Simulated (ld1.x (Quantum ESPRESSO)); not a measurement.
**Pseudopotential generation for bromine: ultrasoft, PBE**

Task: generate the file, and judge it by its errors in other configurations, its logarithmic derivatives, its ghosts and its cutoff.

The numbers are computed with ld1.x (Quantum ESPRESSO) 7.5 (PBE, scalar-relativistic, spin-unpolarised reference atom).

## (1) Settings

Typed settings, in words:

* element: bromine (Br, Z = 35)
* type: ultrasoft
* frozen core: [Ar] 3d10
* valence charge: 7
* reference configuration: 4s2 4p5
* partial waves: 4s (bound): rcut 1.25, rcutus 1.50 bohr; 4s channel at -0.1 Ry: rcut 1.25, rcutus 1.50 bohr; 4p (bound): rcut 0.95, rcutus 1.35 bohr; 4p channel at -0.2 Ry: rcut 0.95, rcutus 1.35 bohr; 4d channel at 0.25 Ry: rcut 1.00, rcutus 1.35 bohr
* local potential: all-electron potential smoothed inside 1.45 bohr (lloc = -1)
* core correction: not asked for
* augmentation charge: built from norm-conserving waves at rcut, not smoothed further

An earlier all-electron run gives the scale for the radii.

All-electron outer shells of the reference configuration (PBE, scalar-relativistic, ld1.x):

| shell | level (eV) | outermost node (bohr) | outermost maximum (bohr) |
| --- | --- | --- | --- |
| 3p | -173.49 | 0.21 | 0.48 |
| 3d | -66.72 | – | 0.43 |
| 4s | -20.13 | 0.67 | 1.41 |
| 4p | -7.86 | 0.70 | 1.66 |

## (2) The generation run

Input file Br.in:

```
 &input
   title='Br', zed=35., rel=1, dft='PBE', iswitch=3,
   config='[Ar] 3d10 4s2 4p5 4d-2',
   nld=3, rlderiv=1.65, eminld=-3.0, emaxld=5.0, deld=0.02
 /
 &inputp
   pseudotype=3, tm=.true., lloc=-1, rcloc=1.45,
   nlcc=.false.,
   file_pseudopw='Br.UPF', file_wfcaegen='ae.wfc', file_wfcncgen='nc.wfc', file_beta='beta', file_chi='chi', file_wfcusgen='us.wfc'
 /
5
4S  1  0   2.00   0.00  1.25  1.50  0.0
4S  1  0   0.00  -0.10  1.25  1.50  0.0
4P  2  1   5.00   0.00  0.95  1.35  0.0
4P  2  1   0.00  -0.20  0.95  1.35  0.0
4D  3  2  -2.00   0.25  1.00  1.35  0.0
 &test
   configts(1)='4s2 4p5'
 /
```

On the command line:

```
$ ld1.x < Br.in > Br.out
```

Output in Br.out (without the banner and most projector matrices):

```text
     Program LD1 v.7.5

     !!!!!!!!!!!!!!!!!!! WARNING !!!!!!!!!!!!!!!!!!!!!!!
     Message from routine ld1_readin:
     US requires at least two energies per channel 4D
     !!!!!!!!!!!!!!!!!!!!!!!!!!!!!!!!!!!!!!!!!!!!!!!!!!!
     --------------------------- All-electron run ----------------------------

     Br
     scalar relativistic calculation

     atomic number is 35.00
     dft =PBE   lsd =0 sic =0 latt =0  beta=0.20 tr2=1.0E-14
     Exchange-correlation= PBE
                           (   1   4   3   4   0   0   0)
     mesh =1213 r(mesh) =  98.95369 a.u. xmin = -7.00 dx = 0.01250
     1 Ry =  13.60569312 eV, c = 137.03599908

     n l     nl                  e(Ry)          e(Ha)          e(eV)
     1 0     1S 1( 2.00)      -978.8645      -489.4322    -13318.1300
     2 0     2S 1( 2.00)      -127.3806       -63.6903     -1733.1013
     2 1     2P 1( 6.00)      -112.3470       -56.1735     -1528.5587
     3 0     3S 1( 2.00)       -17.4982        -8.7491      -238.0753
     3 1     3P 1( 6.00)       -12.7514        -6.3757      -173.4923
     3 2     3D 1(10.00)        -4.9037        -2.4519       -66.7184
     4 0     4S 1( 2.00)        -1.4798        -0.7399       -20.1342
     4 1     4P 1( 5.00)        -0.5777        -0.2888        -7.8596

     final scf error:  9.2E-15 reached in  38 iterations

     Etot =   -5212.829535 Ry,   -2606.414768 Ha,  -70924.158959 eV

     Ekin =    5325.613312 Ry,    2662.806656 Ha,   72458.660419 eV
     Encl =  -12569.667307 Ry,   -6284.833654 Ha, -171019.036043 eV
     Eh   =    2215.406330 Ry,    1107.703165 Ha,   30142.138670 eV
     Exc  =    -184.181870 Ry,     -92.090935 Ha,   -2505.922004 eV

     normalization and overlap integrals

     s(1S/1S) =  1.000000  <r> =   0.0427  <r2> =    0.0025  r(max) =   0.0279
     s(2S/2S) =  1.000000  <r> =   0.1895  <r2> =    0.0424  r(max) =   0.1584
     s(2P/2P) =  1.000000  <r> =   0.1654  <r2> =    0.0335  r(max) =   0.1280
     s(3S/3S) =  1.000000  <r> =   0.5514  <r2> =    0.3498  r(max) =   0.4817
     s(3P/3P) =  1.000000  <r> =   0.5641  <r2> =    0.3728  r(max) =   0.4817
     s(3D/3D) =  1.000000  <r> =   0.5904  <r2> =    0.4326  r(max) =   0.4305
     s(4S/4S) =  1.000000  <r> =   1.6749  <r2> =    3.2214  r(max) =   1.4115
     s(4P/4P) =  1.000000  <r> =   2.1055  <r2> =    5.2358  r(max) =   1.6606

     ------------------------ End of All-electron run ------------------------

     --------------------- Generating US pseudopotential ---------------------

      Generating local potential from pseudized AE potential:
      Matching radius rcloc =   1.4500

      Local pseudo, rcloc= 1.447 Estimated cut-off energy=    11.75 Ry

      Wfc   4S  rcut= 1.246  Using Troullier-Martins method
      Wfc-us  4S rcutus= 1.484  Estimated cut-off energy=    20.52 Ry

      Wfc   4S  rcut= 1.246  Using Troullier-Martins method
      Wfc-us  4S rcutus= 1.484  Estimated cut-off energy=    22.81 Ry

      Wfc   4P  rcut= 0.946  Using Troullier-Martins method
      Wfc-us  4P rcutus= 1.343  Estimated cut-off energy=    39.55 Ry

      Wfc   4P  rcut= 0.946  Using Troullier-Martins method
      Wfc-us  4P rcutus= 1.343  Estimated cut-off energy=    39.99 Ry

      Wfc   4D  rcut= 0.995  Using Troullier-Martins method
      Wfc-us  4D rcutus= 1.343  Estimated cut-off energy=    56.10 Ry

     ------------------- End of pseudopotential generation -------------------

     [... the all-electron block is printed once more ...]


     Computing logarithmic derivative in   1.65024
     Message from routine run_pseudo:
     Warning: convergence not achieved
     Computing logarithmic derivative in   1.65024
     Computing the partial wave expansion
     R is outside the sphere for l=    0 j= 0.00
     R is outside the sphere for l=    0 j= 0.00
     R is outside the sphere for l=    1 j= 0.00
     R is outside the sphere for l=    1 j= 0.00
     R is outside the sphere for l=    2 j= 0.00

     ---------------------- Testing the pseudopotential ----------------------

     Br
     scalar relativistic calculation

     atomic number is 35.00   valence charge is  7.00
     dft =PBE   lsd =0 sic =0 latt =0  beta=0.20 tr2=1.0E-14
     mesh =1213 r(mesh) =  98.95369 xmin = -7.00 dx = 0.01250

     n l     nl             e AE (Ry)        e PS (Ry)    De AE-PS (Ry)
     1 0     4S   1( 2.00)       -1.47984       -1.47985        0.00001
     2 1     4P   1( 5.00)       -0.57767       -0.57767        0.00000

     eps = 4.0E-10  iter =201

     Etot =   -5212.829535 Ry,   -2606.414768 Ha,  -70924.158959 eV
     Etotps =   -26.788110 Ry,     -13.394055 Ha,    -364.470801 eV

     Ekin =       8.358318 Ry,       4.179159 Ha,     113.720716 eV
     Encl =     -58.475852 Ry,     -29.237926 Ha,    -795.604500 eV
     Ehrt =      22.440079 Ry,      11.220040 Ha,     305.312834 eV
     Ecxc =      -5.151529 Ry,      -2.575765 Ha,     -70.090127 eV
     Epseu=       6.040874 Ry,       3.020437 Ha,      82.190276 eV

     ---------------------- End of pseudopotential test ----------------------
```

Run time: 4.5 s. Hardware: 1 thread, shared host. This counts the later configuration tests of the new file too.

All-electron and pseudo partial waves u(r) = r·R(r), from the program's wave files:

```
r (bohr)    4s AE   4s PS    4p AE   4p PS
   0.075   0.1237  0.0567   0.1923  0.0022
   0.150   0.2456  0.1135   0.1376  0.0090
   0.225  -0.0045  0.1709  -0.0692  0.0207
   0.300  -0.2724  0.2288  -0.2448  0.0376
   0.375  -0.4118  0.2872  -0.3292  0.0602
   0.450  -0.4137  0.3462  -0.3273  0.0889
   0.525  -0.3171  0.4053  -0.2636  0.1240
   0.600  -0.1648  0.4642  -0.1633  0.1655
   0.675   0.0098  0.5223  -0.0458  0.2130
   0.750   0.1841  0.5789   0.0759  0.2658
   0.825   0.3447  0.6331   0.1930  0.3228
   0.900   0.4847  0.6840   0.3009  0.3825
   0.975   0.6011  0.7307   0.3967  0.4431
   1.050   0.6939  0.7721   0.4796  0.5025
   1.125   0.7645  0.8073   0.5497  0.5588
   1.200   0.8151  0.8355   0.6075  0.6099
   1.275   0.8480  0.8559   0.6537  0.6540
   1.350   0.8658  0.8678   0.6895  0.6895
   1.425   0.8707  0.8709   0.7159  0.7159
   1.500   0.8650  0.8650   0.7338  0.7338
   1.575   0.8507  0.8507   0.7444  0.7444
   1.650   0.8295  0.8295   0.7486  0.7486
   1.725   0.8031  0.8031   0.7474  0.7474
   1.800   0.7727  0.7727   0.7416  0.7416
   1.875   0.7396  0.7396   0.7319  0.7319
   1.950   0.7048  0.7048   0.7192  0.7192
```

[end of part 1 of 2]
